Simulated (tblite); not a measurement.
# C3H6O (cyclopropanol) at GFN1-xTB

Aim: the electronic atomisation energy of C3H6O (cyclopropanol) at GFN1-xTB, from 4 runs. 

The calculation is run with tblite 0.8.0.

12 further runs of the same task are left out: 12 set aside as unsound or not needed.

## Step 1: Starting point

The species is C3H6O (10 atoms), meant as a singlet with charge 0. SMILES: `OC1CC1`. The shape was relaxed beforehand at GFN1-xTB. This is one conformer, not always the lowest.

Bond lengths: O1–C2 1.395 Å, C2–C3 1.499 Å, C2–C4 1.493 Å, C3–C4 1.503 Å, O1–H5 0.966 Å, C2–H6 1.093 Å, C3–H7 1.083 Å, C3–H8 1.083 Å, C4–H9 1.083 Å, C4–H10 1.083 Å. Some angles: O1–C2–C3 118.8°, O1–C2–C4 116.8°, C3–C2–C4 60.3°, C2–C3–C4 59.6°, C2–C4–C3 60.1°, O1–C2–H6 114.3°, C3–C2–H6 118.0°, C4–C2–H6 118.2°, C2–O1–H5 110.8°, C2–C3–H7 118.4°.

## Step 2: The harmonic vibrations at GFN1-xTB

Input file input.xyz:

```xyz
10

O     -0.678777     1.034071    -1.210349
C     -0.566194     0.372776     0.012786
C      0.177586    -0.928134     0.065891
C      0.792896     0.322031     0.628958
H     -1.198285     0.513176    -1.835770
H     -1.427453     0.498142     0.673503
H     -0.167570    -1.690720     0.753130
H      0.586509    -1.308868    -0.861702
H      0.876687     0.418568     1.704339
H      1.604600     0.768947     0.069225
```

Input file xtb_job.py:

```python
# GFN1-xTB harmonic vibrations
import json
import numpy as np
from tblite.interface import Calculator
from tblite.interface import symbols_to_numbers
from ase.data import atomic_masses

symbols = list(map(str, np.loadtxt("input.xyz", skiprows=2, usecols=0, dtype=str, ndmin=1)))
numbers = np.array(symbols_to_numbers(symbols))
positions = np.loadtxt("input.xyz", skiprows=2, usecols=(1, 2, 3), ndmin=2) / 0.5291772

tb = Calculator("GFN1-xTB", numbers, positions, charge=0, uhf=0)
tb.set("verbosity", 0)
tb.set("accuracy", 0.01)
wfn = tb.singlepoint()
h = 0.005  # bohr
n = positions.size
H, D = np.zeros((n, n)), np.zeros((n, 3))
for a in range(n):
    g, d = [], []
    for sign in (1, -1):
        x = positions.ravel().copy()
        x[a] += sign * h
        tb.update(x.reshape(-1, 3))
        y = tb.singlepoint()
        g.append(y.get('gradient').ravel())
        d.append(y.get('dipole'))
    H[a], D[a] = (g[0] - g[1]) / (2 * h), (d[0] - d[1]) / (2 * h)
mass = np.repeat(atomic_masses[numbers], 3)
H = (H + H.T) / 2 / np.sqrt(np.outer(mass, mass))
# project out translations and rotations
com = positions - atomic_masses[numbers] @ positions / atomic_masses[numbers].sum()
T = [np.tile(v, len(numbers)) for v in np.eye(3)] + [np.cross(com, v).ravel() for v in np.eye(3)]
U, sv, _ = np.linalg.svd((np.array(T) * np.sqrt(mass)).T)
Q = U[:, (sv > 1e-3 * sv.max()).sum():]
w, V = np.linalg.eigh(Q.T @ H @ Q)
freq = np.sign(w) * np.sqrt(np.abs(w)) * 5140.487
inten = (((Q @ V).T / np.sqrt(mass)) @ D) ** 2
inten = inten.sum(axis=1) * 974.88
print(f"E = {wfn.get('energy'):.8f} Eh, max gradient {np.abs(wfn.get('gradient')).max():.2e} Eh/bohr")
print("mode   frequency/cm^-1   IR/(km/mol)")
for i, (v, s) in enumerate(zip(freq, inten), 1):
    print(f"{i:4d} {v:14.2f} {s:14.3f}")
zpe = freq[freq > 0].sum() / 2 / 219474.63
print(f"imaginary modes: {(freq < -10).sum()}, zero-point energy {zpe:.6f} Eh = {zpe * 2625.4996:.4f} kJ/mol")
out = {k: np.asarray(wfn.get(k)).tolist() for k in ("energy", "gradient", "charges", "dipole", "orbital-energies", "orbital-occupations")}
out.update(symbols=symbols, positions=(positions * 0.529177210903).tolist(), frequencies=freq.tolist(), intensities=inten.tolist(), zpe=zpe)
json.dump(out, open("results.json", "w"))
```

The run is started by

```sh
python xtb_job.py
```

Output:

```text
E = -14.24669293 Eh, max gradient 2.20e-05 Eh/bohr
mode   frequency/cm^-1   IR/(km/mol)
   1         165.50        254.288
   2         382.55         14.576
   3         414.59         10.255
   4         781.09          1.587
   5         835.25          4.250
   6         860.40         15.270
   7         958.37         31.487
   8         993.23          3.767
   9        1045.00          3.268
  10        1062.61         15.666
  11        1073.89          5.232
  12        1148.23          1.052
  13        1179.60        111.803
  14        1196.27        153.328
  15        1255.12         14.925
  16        1363.17         18.113
  17        1405.55          9.333
  18        1470.03         38.305
  19        3015.15         32.673
  20        3095.28          9.319
  21        3099.24          5.458
  22        3141.45          1.217
  23        3155.36         16.381
  24        3630.94         40.689
imaginary modes: 0, zero-point energy 0.083672 Eh = 219.6813 kJ/mol
```

Run time: 0.43 s. Hardware: 1 thread of Intel Xeon at 2.70GHz, shared host.

## Step 3: The C atom: a single-point energy at GFN1-xTB

Input file job.py:

```python
import json
import numpy as np
from tblite.interface import Calculator
from tblite.interface import symbols_to_numbers

geometry = """
C      0.000000     0.000000     0.000000
"""
lines = [l.split() for l in geometry.strip().splitlines()]
symbols = [l[0] for l in lines]
numbers = np.array(symbols_to_numbers(symbols))
positions = np.array([l[1:4] for l in lines], float) / 0.529177210903

calc = Calculator("GFN1-xTB", numbers, positions, charge=0, uhf=2)
calc.set("verbosity", 0)
calc.set("accuracy", 0.1)
calc.add("spin-polarization", 1.0)
sp = calc.singlepoint()

print(f"Energy: {sp.get('energy') * 627.5095:.8f} kcal/mol")
eps = np.atleast_2d(sp.get("orbital-energies")) * 27.211386
occ = np.atleast_2d(sp.get("orbital-occupations"))
filled = occ.sum(axis=0) if eps.shape[0] == 1 else occ[0]
homo = np.nonzero(filled > 0.5)[0].max()
print(f"HOMO {eps[0, homo]:.4f} eV")
if homo + 1 < eps.shape[1]:
    print(f"LUMO {eps[0, homo + 1]:.4f} eV, gap {eps[0, homo + 1] - eps[0, homo]:.4f} eV")
mu = sp.get("dipole") * 2.541746
print(f"|mu|: {np.linalg.norm(mu):.4f} D, components " + " ".join(f"{c:.4f}" for c in mu))
q = sp.get("charges")
print("Charges:", " ".join(f"{s}{i + 1}={c:+.4f}" for i, (s, c) in enumerate(zip(symbols, q))))
out = {k: np.asarray(sp.get(k)).tolist() for k in ("energy", "gradient", "charges", "dipole", "orbital-energies", "orbital-occupations")}
out.update(symbols=symbols, positions=(positions * 0.529177210903).tolist())
json.dump(out, open("results.json", "w"))
```

Run the same way, it converges to -1.78467 Eh (log not shown).

## Step 4: The H atom: the energy at GFN1-xTB

Input file run.py:

```python
import json
import numpy as np
from ase import Atoms
from ase.units import Bohr
from tblite.ase import TBLite
from ase.units import kcal, mol as mol_
from ase.units import Debye

system = Atoms(["H"], positions=Bohr * np.array([
    [0.000000, 0.000000, 0.000000],
]))
start = system.get_positions()

system.calc = TBLite(
    method="GFN1-xTB",
    charge=0,
    multiplicity=2,
    accuracy=0.1,
    spin_polarization=1.0,
)
print(f"Potential energy: {system.get_potential_energy() / (kcal / mol_):.6f} kcal/mol")
print(f"Dipole: {np.linalg.norm(system.get_dipole_moment()) / Debye:.4f} D")
print("Charges:", np.round(system.get_charges(), 4))
json.dump(dict(energy=system.get_potential_energy(), forces=system.get_forces().tolist(), dipole=system.get_dipole_moment().tolist(), charges=system.get_charges().tolist(),
               symbols=system.get_chemical_symbols(), start=start.tolist(), final=system.positions.tolist()), open("results.json", "w"))
```

Run the same way, it converges to -0.43724 Eh (log not shown).

## Step 5: The O atom: a single-point energy at GFN1-xTB

Input file script.py:

```python
import json
import numpy as np
from tblite.interface import Calculator
from tblite.interface import symbols_to_numbers

geometry = """
O      0.000000     0.000000     0.000000
"""
lines = [l.split() for l in geometry.strip().splitlines()]
symbols = [l[0] for l in lines]
numbers = np.array(symbols_to_numbers(symbols))
positions = np.array([l[1:4] for l in lines], float) / 0.529177210903

calc = Calculator("GFN1-xTB", numbers, positions, charge=0, uhf=2)
calc.set("verbosity", 0)
calc.set("accuracy", 0.1)
calc.add("spin-polarization", 1.0)
result = calc.singlepoint()

print(f"total energy: {result.get('energy') * 27.211386:.8f} eV")
eps = np.atleast_2d(result.get("orbital-energies")) * 27.211386
occ = np.atleast_2d(result.get("orbital-occupations"))
filled = occ.sum(axis=0) if eps.shape[0] == 1 else occ[0]
homo = np.nonzero(filled > 0.5)[0].max()
print(f"HOMO {eps[0, homo]:.4f} eV")
if homo + 1 < eps.shape[1]:
    print(f"LUMO {eps[0, homo + 1]:.4f} eV, gap {eps[0, homo + 1] - eps[0, homo]:.4f} eV")
mu = result.get("dipole") * 2.541746
print(f"|mu|: {np.linalg.norm(mu):.4f} D, components " + " ".join(f"{c:.4f}" for c in mu))
q = result.get("charges")
print("Charges:", " ".join(f"{s}{i + 1}={c:+.4f}" for i, (s, c) in enumerate(zip(symbols, q))))
out = {k: np.asarray(result.get(k)).tolist() for k in ("energy", "gradient", "charges", "dipole", "orbital-energies", "orbital-occupations")}
out.update(symbols=symbols, positions=(positions * 0.529177210903).tolist())
json.dump(out, open("results.json", "w"))
```

The run is started by

```sh
python script.py
```

Output:

```text
total energy: -119.90801178 eV
HOMO -19.4022 eV
|mu|: 0.0000 D, components 0.0000 0.0000 0.0000
Charges: O1=+0.0000
```

It took 0.29 s on 1 thread of Intel Xeon at 2.70GHz, shared host.

## Step 6: Results

Level: GFN1-xTB.

| quantity | value |
| --- | --- |
| molecule: total energy | -14.24669 Eh |
| molecule: dipole moment | 2.30 D |
| molecule: HOMO energy | -12.03 eV |
| molecule: LUMO energy | -3.25 eV |
| molecule: HOMO–LUMO gap | 8.77 eV |
| molecule: largest force on an atom | 0.002 eV/Å |
| molecule: lowest harmonic wavenumber | 166 cm⁻¹ |
| molecule: highest harmonic wavenumber | 3631 cm⁻¹ |
| molecule: zero-point energy | 219.7 kJ/mol |
| C atom: total energy | -1.78467 Eh |
| C atom: dipole moment | 0.00 D |
| C atom: HOMO energy (as the program lists it) | -11.29 eV |
| C atom: largest force on an atom | 0.000 eV/Å |
| H atom: total energy | -0.43724 Eh |
| H atom: dipole moment | 0.00 D |
| H atom: largest force on an atom | 0.000 eV/Å |
| O atom: total energy | -4.40654 Eh |
| O atom: dipole moment | 0.00 D |
| O atom: HOMO energy (as the program lists it) | -19.40 eV |
| O atom: largest force on an atom | 0.000 eV/Å |
| electronic atomisation energy | 50.686 eV |

**Reading.** Taking the molecule apart into free atoms costs 50.69 eV (1169 kcal/mol), before zero-point energy and without spin-orbit coupling. Tight-binding and semi-empirical models aren't fitted to free atoms, so this value can be far from the true one. All 24 modes (molecule) are real, so the shape is a minimum at this level. Mulliken charges (molecule) run from -0.56 on O1 to +0.34 on H5.
